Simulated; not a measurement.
# SnAu2O4: a short molecular-dynamics run

Aim: set SnAu2O4 (a slab, 14 atoms, not relaxed) in motion for 60 steps of 1.5 fs under a Nosé-Hoover thermostat at 2000 K, and see how temperature, energy and positions respond.

All numbers below are computed with an electronic-structure code (DFT PBE, plane waves, PAW, scalar-relativistic, no spin polarisation).

### Step 1. The system as given

The cell holds 14 atoms (Au4O8Sn2): a = 6.559 Å, b = 5.969 Å, c = 15.446 Å, α = 90.00°, β = 90.00°, γ = 62.85°.

Structure file:

```
CELL_PARAMETERS angstrom
6.55899 0.00000 0.00000
2.72415 -5.31167 0.00000
0.00000 0.00000 15.44638
ATOMIC_POSITIONS crystal
Sn 0.75182 0.90657 0.27766
Sn 0.85334 0.85722 0.01658
Au 0.05383 0.24629 0.30823
Au 0.28090 0.38935 0.14520
Au 0.77554 0.40591 0.14136
Au 0.29548 0.87994 0.14897
O 0.32294 0.28323 0.26516
O 0.63676 0.16197 0.13295
O 0.02258 0.11796 0.06987
O 0.45048 0.86192 0.03462
O 0.24434 0.50009 0.02820
O 0.95479 0.59353 0.15612
O 0.53949 0.64466 0.22250
O 0.10782 0.93877 0.25670
```

### Step 2. Molecular dynamics

The input, input.yaml:

```yaml
crystal:
  lattice:
    - [6.55899, 0.0, 0.0]
    - [2.724154, -5.311668, 0.0]
    - [0.0, 0.0, 15.446378]
  atoms:
    - { symbol: Sn, position: [0.751815, 0.906568, 0.27766] }
    - { symbol: Sn, position: [0.853344, 0.857221, 0.016577] }
    - { symbol: Au, position: [0.053834, 0.246294, 0.308233] }
    - { symbol: Au, position: [0.280895, 0.389348, 0.145199] }
    - { symbol: Au, position: [0.77554, 0.405913, 0.14136] }
    - { symbol: Au, position: [0.295482, 0.879939, 0.14897] }
    - { symbol: O, position: [0.322942, 0.283228, 0.265158] }
    - { symbol: O, position: [0.636759, 0.161973, 0.132945] }
    - { symbol: O, position: [0.022575, 0.117955, 0.069866] }
    - { symbol: O, position: [0.450481, 0.861918, 0.034616] }
    - { symbol: O, position: [0.244342, 0.500089, 0.028204] }
    - { symbol: O, position: [0.954794, 0.593528, 0.156123] }
    - { symbol: O, position: [0.539488, 0.644663, 0.222496] }
    - { symbol: O, position: [0.107819, 0.938774, 0.256704] }
kpoints:
  mp_grid: { grid: [3, 3, 1] }
magnetization:
  spin_polarized: false
scf:
  occupations: { method: fermi_dirac, width: 0.1 }
hamiltonian:
  pseudopotentials: { kind: paw }
  xc: pbe
basis:
  ecutwfc: 420
md:
  timestep: 1.5
  n_steps: 60
  ensemble: nvt_nose_hoover
  temperature: 2000.0
  initial_velocities: maxwell_boltzmann
  seed: 539195
```

Command:

```sh
dft run input.yaml --threads 2 --pin off --max-ram 2560MiB --backend cpu --events-out ev --progress --plain --runs-dir out
```

The log of the run, cut to the lines that bear on the results:

```text
Warning: md: disabling space-group detection — thermal motion breaks the input geometry's symmetry, so no spatial operation reduces the k-mesh or symmetrises the density; time reversal is kept, so that k and −k are solved as one point where they differ and the mesh holds both, and exact [...]
Warning: RAYON_NUM_THREADS=2 ignored (pool sized by the plan → 2); use --threads N
[...]
Pseudopotentials: kind: paw
Pseudopotential: Sn, paw, valence charge 14, recommended cutoff 420 eV (normal), Sn.paw
Pseudopotential: Au, paw, valence charge 19, recommended cutoff 420 eV (normal), Au.paw
Pseudopotential: O, paw, valence charge 6, recommended cutoff 420 eV (normal), O.paw
Functional definition: PBE
[...]
Crystal: 14 atoms, lattice volume = 538.139 Å³
Basis set: ecut = 420 eV, 10465 PW (Γ), exchange–correlation on 90×80×216 points (8 copies of the dense FFT grid, shifted against one another)
Bands: 92, of which v1, the nominal top of the filled ones, is band 76 counted from 1 (75 counted from 0)
Symmetry: 1 space group operations
k-points: 5 of 9 (time reversal used)
[...]
SCF iter   1: F=—  HF=-69165.454833 eV  |F-HF|=—  |Δ(HF+E_count)|=         —  Δρ=1.17e-2  dr2=2.32e0  ethr=1.77e-3  ⟨swp⟩=6.6  Hψ=1874  notcnv=0  defer=15
[...]
md step     0: t =     0.00 fs  T =  2000.0 K  F+E_penalty+E_count = -69165.37038727 eV  E_kin = 3.360760 eV  conserved = -69162.00962730 eV  (13 SCF iters)
[...]
md step     1: t =     1.50 fs  T =  2016.6 K  F+E_penalty+E_count = -69165.39873875 eV  E_kin = 3.388642 eV  conserved = -69162.01009555 eV  (12 SCF iters)
[...]
SCF iter   9: F=—  HF=-69165.373316 eV  |F-HF|=—  |Δ(HF+E_count)|=   2.02e-4  Δρ=1.08e-5  dr2=6.95e-7  ethr=3.47e-9  ⟨swp⟩=1.4  Hψ=504  notcnv=0
```

### Step 3. More of the same log

The log, continued, cut to the lines that bear on the results:

```text
SCF iter  10: F=—  HF=-69165.373317 eV  |F-HF|=—  |Δ(HF+E_count)|=   9.98e-7  Δρ=4.78e-6  dr2=1.24e-7  ethr=4.57e-10  ⟨swp⟩=1.8  Hψ=524  notcnv=0
[...]
md step     2: t =     3.00 fs  T =  2001.6 K  F+E_penalty+E_count = -69165.37331721 eV  E_kin = 3.363486 eV  conserved = -69162.00981843 eV  (12 SCF iters)
[...]
md step    16: t =    24.00 fs  T =  1873.8 K  F+E_penalty+E_count = -69165.14449401 eV  E_kin = 3.148714 eV  conserved = -69162.00772441 eV  (6 SCF iters)
[...]
md step    30: t =    45.00 fs  T =   834.2 K  F+E_penalty+E_count = -69163.35542403 eV  E_kin = 1.401722 eV  conserved = -69162.00321099 eV  (9 SCF iters)
[...]
md step    44: t =    66.00 fs  T =  1339.0 K  F+E_penalty+E_count = -69164.09159413 eV  E_kin = 2.250009 eV  conserved = -69162.00549029 eV  (5 SCF iters)
[...]
md step    60: t =    90.00 fs  T =  2230.6 K  F+E_penalty+E_count = -69165.25852396 eV  E_kin = 3.748239 eV  conserved = -69162.01016380 eV  (10 SCF iters)
SCF converged after 10 iterations
Free energy (F): -69165.258524 eV
[...]
E sigma→0 (E₀):  -69165.153324 eV
Entropy (-TS):   -0.210400 eV (-15.029 meV/atom)
Fermi energy:    0.427642 eV
[...]
--- Forces (eV/Å), atoms counted from 1 ---
  atom   1  Sn    -1.07839549     0.38751825     0.26828120
  atom   2  Sn     0.70935352     1.32921630     0.76570781
  atom   3  Au    -0.37657607    -0.13958650    -0.00584581
  atom   4  Au    -0.26547533     1.07706912    -0.93145822
  atom   5  Au     2.57460588    -2.06667343     2.15223564
  atom   6  Au     1.38104128    -0.06284091    -1.07236238
  atom   7  O      0.93740186    -0.40961042    -0.89296670
  atom   8  O      0.52450030     0.94374489    -0.87891705
[...]
--- MD trajectory: 60 steps, t = 0.0 → 90.0 fs ---
  final state: T = 2230.6 K   F+E_penalty+E_count = -69165.25852396 eV   E_kin = 3.748239 eV
  conserved energy: peak-to-peak 9.258e-3 eV (6.613e-4 eV/atom) over 90.0 fs
```

It took 5.6 min on 2 threads of Intel Xeon Platinum 8375C at 2.90GHz (Ice Lake), shared host; peak memory 1.1 GiB.

### Step 4. Frames and traces

One step in 5; energies are changes from step 0; msd is the mean square displacement from the start, the centre of mass held:

```csv
time (fs),T (K),potential energy change (meV/atom),conserved energy change (meV/atom),msd O (Å²),msd Au (Å²),msd Sn (Å²)
0.0,2000,0.0,0.00,0.000,0.000,0.000
7.5,1824,21.3,0.26,0.019,0.001,0.002
15.0,1728,33.1,0.34,0.063,0.003,0.007
22.5,1889,14.1,0.12,0.116,0.007,0.015
30.0,1612,48.3,0.27,0.181,0.013,0.023
37.5,1115,109.0,0.44,0.249,0.019,0.030
45.0,834,143.9,0.46,0.302,0.025,0.033
52.5,849,143.9,0.44,0.330,0.031,0.032
60.0,1088,118.0,0.39,0.329,0.037,0.030
67.5,1391,86.2,0.27,0.307,0.043,0.028
75.0,1464,83.7,0.24,0.275,0.048,0.028
82.5,1518,84.5,0.62,0.235,0.052,0.031
90.0,2231,8.0,-0.04,0.197,0.055,0.039
```

time (fs), T (K) and a bar:
```
      0.0       2000 #########################
      4.5       1958 ########################
      7.5       1824 #####################
     12.0       1694 ###################
     15.0       1728 ###################
     19.5       1857 ######################
     24.0       1874 ######################
     27.0       1778 ####################
     31.5       1513 ###############
     34.5       1306 ##########
     39.0       1034 #####
     43.5        865 #
     46.5        816 
     51.0        825 
     55.5        922 ##
     58.5       1027 ####
     63.0       1217 #########
     66.0       1339 ###########
     70.5       1462 ##############
     75.0       1464 ##############
     78.0       1423 #############
     82.5       1518 ###############
     85.5       1781 ####################
     90.0       2231 ##############################
```

### Step 5. Snapshots as a file

Extended XYZ, with forces in eV/Å:

```xyz
14
Lattice="6.559 0.000 0.000 2.724 -5.312 0.000 0.000 0.000 15.446" Properties=species:S:1:pos:R:3:forces:R:3 pbc="T T T" time_fs=13.5 T=1700 dE=0.5115
Sn    7.481   -4.818    4.316    0.084    0.063   -1.204
Sn    7.895   -4.559    0.198    0.687    0.172    1.519
Au    1.011   -1.348    4.810    0.608    0.405   -0.280
Au    2.912   -2.052    2.248   -0.285   -0.303    0.637
Au    6.157   -2.142    2.127    2.435    4.360   -2.253
Au    4.345   -4.656    2.314   -1.760   -0.932   -0.086
O     3.135   -1.466    4.099   -1.034    0.414    1.421
O     4.438   -0.932    2.113    3.039    1.279   -0.442
O     0.386   -0.569    1.115   -0.536    0.155   -0.188
O     5.259   -4.676    0.648    1.591    0.613   -0.551
O     3.028   -2.918    0.605    0.150   -0.519   -2.653
O     7.968   -3.275    2.242   -3.398   -1.015    0.867
O     5.393   -3.259    3.318   -1.132   -3.959    2.858
O     3.126   -4.733    3.986   -0.449   -0.733    0.355
14
Lattice="6.559 0.000 0.000 2.724 -5.312 0.000 0.000 0.000 15.446" Properties=species:S:1:pos:R:3:forces:R:3 pbc="T T T" time_fs=25.5 T=1836 dE=0.2915
Sn    7.552   -4.820    4.325   -1.588    0.131   -1.249
Sn    7.870   -4.563    0.164    0.656    0.305    1.716
Au    1.003   -1.382    4.852    0.760    0.506   -0.600
Au    2.921   -2.039    2.255   -0.905   -2.110   -0.166
Au    6.140   -2.102    2.064    0.476   -0.487    1.651
Au    4.341   -4.647    2.322   -2.036   -0.794    0.665
O     3.280   -1.397    4.223   -1.324    0.225    0.077
O     4.506   -0.908    2.139    1.347    0.626   -0.479
O     0.268   -0.503    1.131    0.276    0.356   -0.710
O     5.356   -4.707    0.715    1.229    0.282   -0.736
O     3.085   -3.190    0.548   -0.470    0.970   -0.089
O     7.766   -3.480    2.161   -0.304    1.856    0.312
O     5.428   -3.400    3.416    0.511   -0.648   -0.177
O     2.953   -4.543    4.030    1.371   -1.218   -0.215
14
Lattice="6.559 0.000 0.000 2.724 -5.312 0.000 0.000 0.000 15.446" Properties=species:S:1:pos:R:3:forces:R:3 pbc="T T T" time_fs=39.0 T=1034 dE=1.6657
Sn    7.607   -4.822    4.317   -3.604   -0.435   -1.575
Sn    7.850   -4.562    0.151    0.047    0.470    1.861
Au    1.001   -1.416    4.895    0.902    0.261   -0.629
Au    2.924   -2.040    2.262    0.159   -0.924   -0.172
Au    6.127   -2.060    2.005    0.804   -2.316    2.207
Au    4.321   -4.644    2.336   -0.491   -0.707   -0.530
O     3.314   -1.292    4.375   -0.714    0.240   -0.543
O     4.697   -0.809    2.129   -2.083    0.297    0.443
O     0.167   -0.400    1.085    1.176   -0.308   -0.348
O     5.579   -4.711    0.725   -0.156    0.095    0.069
O     3.104   -3.400    0.457   -0.758    1.620    0.430
O     7.505   -3.544    2.099    1.850    1.601   -0.277
O     5.505   -3.643    3.536    0.688    0.772   -0.520
O     2.903   -4.445    4.059    2.179   -0.664   -0.417
14
Lattice="6.559 0.000 0.000 2.724 -5.312 0.000 0.000 0.000 15.446" Properties=species:S:1:pos:R:3:forces:R:3 pbc="T T T" time_fs=51.0 T=825 dE=2.0482
Sn    7.616   -4.828    4.290   -2.333   -0.365   -1.764
Sn    7.833   -4.556    0.161   -0.147    0.576    1.785
Au    1.006   -1.445    4.929    0.916    0.245   -0.631
Au    2.927   -2.048    2.267    0.011   -0.340   -0.194
Au    6.119   -2.036    1.968   -0.216   -0.372    1.751
Au    4.299   -4.647    2.345    0.872   -0.452   -0.385
O     3.274   -1.180    4.466   -0.421   -0.130   -0.594
O     4.716   -0.701    2.154   -1.323   -0.564    0.820
O     0.176   -0.334    1.010    0.994   -1.110    0.180
O     5.774   -4.705    0.731   -0.941    0.081   -0.204
O     3.053   -3.443    0.411   -0.582    1.774    0.207
O     7.431   -3.454    2.024    3.048    0.673   -0.249
O     5.635   -3.800    3.595    0.156    0.852   -0.508
O     3.035   -4.427    4.050   -0.035   -0.867   -0.214
14
Lattice="6.559 0.000 0.000 2.724 -5.312 0.000 0.000 0.000 15.446" Properties=species:S:1:pos:R:3:forces:R:3 pbc="T T T" time_fs=64.5 T=1280 dE=1.3641
Sn    7.593   -4.840    4.236   -1.239   -0.399   -1.291
Sn    7.814   -4.541    0.199    0.850    0.515    1.591
Au    1.019   -1.476    4.963    0.842    0.260   -0.593
Au    2.931   -2.061    2.271   -0.439    0.155   -0.629
Au    6.110   -2.014    1.942    0.063   -0.072    1.825
Au    4.281   -4.654    2.352    2.075   -0.327   -0.754
O     3.181   -1.067    4.510   -0.377   -0.652   -0.490
O     4.612   -0.643    2.261    0.465   -1.671    0.309
O     0.277   -0.363    0.941   -0.337   -0.605    0.383
O     5.897   -4.689    0.715   -1.413    0.236   -0.526
O     2.940   -3.313    0.378    0.149    1.214   -0.170
O     7.644   -3.269    1.925    1.402    0.819    0.925
O     5.797   -3.884    3.606   -0.552    1.383   -0.884
O     3.186   -4.495    4.021   -1.488   -0.857    0.303
14
Lattice="6.559 0.000 0.000 2.724 -5.312 0.000 0.000 0.000 15.446" Properties=species:S:1:pos:R:3:forces:R:3 pbc="T T T" time_fs=76.5 T=1443 dE=1.2264
Sn    7.555   -4.856    4.170   -0.550   -0.421   -0.248
Sn    7.806   -4.521    0.253    1.282    0.648    1.143
Au    1.037   -1.502    4.989    0.551    0.187   -0.426
Au    2.933   -2.070    2.270    2.209    2.498   -0.462
Au    6.103   -1.994    1.931    1.652   -1.090    2.043
Au    4.280   -4.662    2.352    2.377   -0.287   -1.267
O     3.063   -1.021    4.503   -0.119   -0.761   -0.456
O     4.546   -0.732    2.387    0.841   -1.165   -0.526
O     0.346   -0.445    0.912   -1.035    0.580    0.348
O     5.886   -4.651    0.657   -0.853    0.476   -0.115
O     2.849   -3.080    0.332    0.886    0.313   -0.693
O     7.948   -3.048    1.911   -4.391   -2.000    1.327
O     5.896   -3.836    3.535   -1.145    1.667   -1.148
O     3.195   -4.637    4.019   -1.706   -0.646    0.480
14
Lattice="6.559 0.000 0.000 2.724 -5.312 0.000 0.000 0.000 15.446" Properties=species:S:1:pos:R:3:forces:R:3 pbc="T T T" time_fs=90.0 T=2231 dE=0.1119
Sn    7.502   -4.880    4.090   -1.078    0.388    0.268
Sn    7.814   -4.487    0.332    0.709    1.329    0.766
Au    1.063   -1.531    5.015   -0.377   -0.140   -0.006
Au    2.952   -2.061    2.265   -0.265    1.077   -0.931
Au    6.108   -1.982    1.937    2.575   -2.067    2.152
Au    4.298   -4.675    2.343    1.381   -0.063   -1.072
O     2.923   -1.043    4.441    0.937   -0.410   -0.893
O     4.555   -0.940    2.481    0.524    0.944   -0.879
O     0.323   -0.479    0.913   -1.004    1.324    0.139
O     5.792   -4.562    0.578    0.315    0.198    0.248
O     2.823   -2.776    0.223    0.137   -0.426    0.567
O     7.878   -2.996    2.022   -1.806   -2.149    0.381
O     5.895   -3.620    3.339   -1.449    0.198   -0.402
O     3.039   -4.867    4.055   -0.599   -0.204   -0.338
```

### Step 6. What came out

| quantity | value |
| --- | --- |
| length | 60 steps of 1.5 fs |
| temperature, first and last step | 2000 and 2231 K |
| temperature, second half | mean 1305 K, from 808 to 2231 K |
| potential energy, second half | +99 meV/atom from the start |
| largest change of the conserved energy | 0.62 meV/atom |
| mean square displacement, second half | O 0.287, Au 0.042, Sn 0.031 Å² |

Against a set 2000 K the second half averages 1305 K, going from 834 to 2231 K over that half. The conserved energy strays from its start by at most 0.62 meV/atom, 0.4 % of the mean kinetic energy, so a step of 1.5 fs is short enough over this time. A run of 90 fs with 14 atoms shows the motion but fixes no equilibrium value.
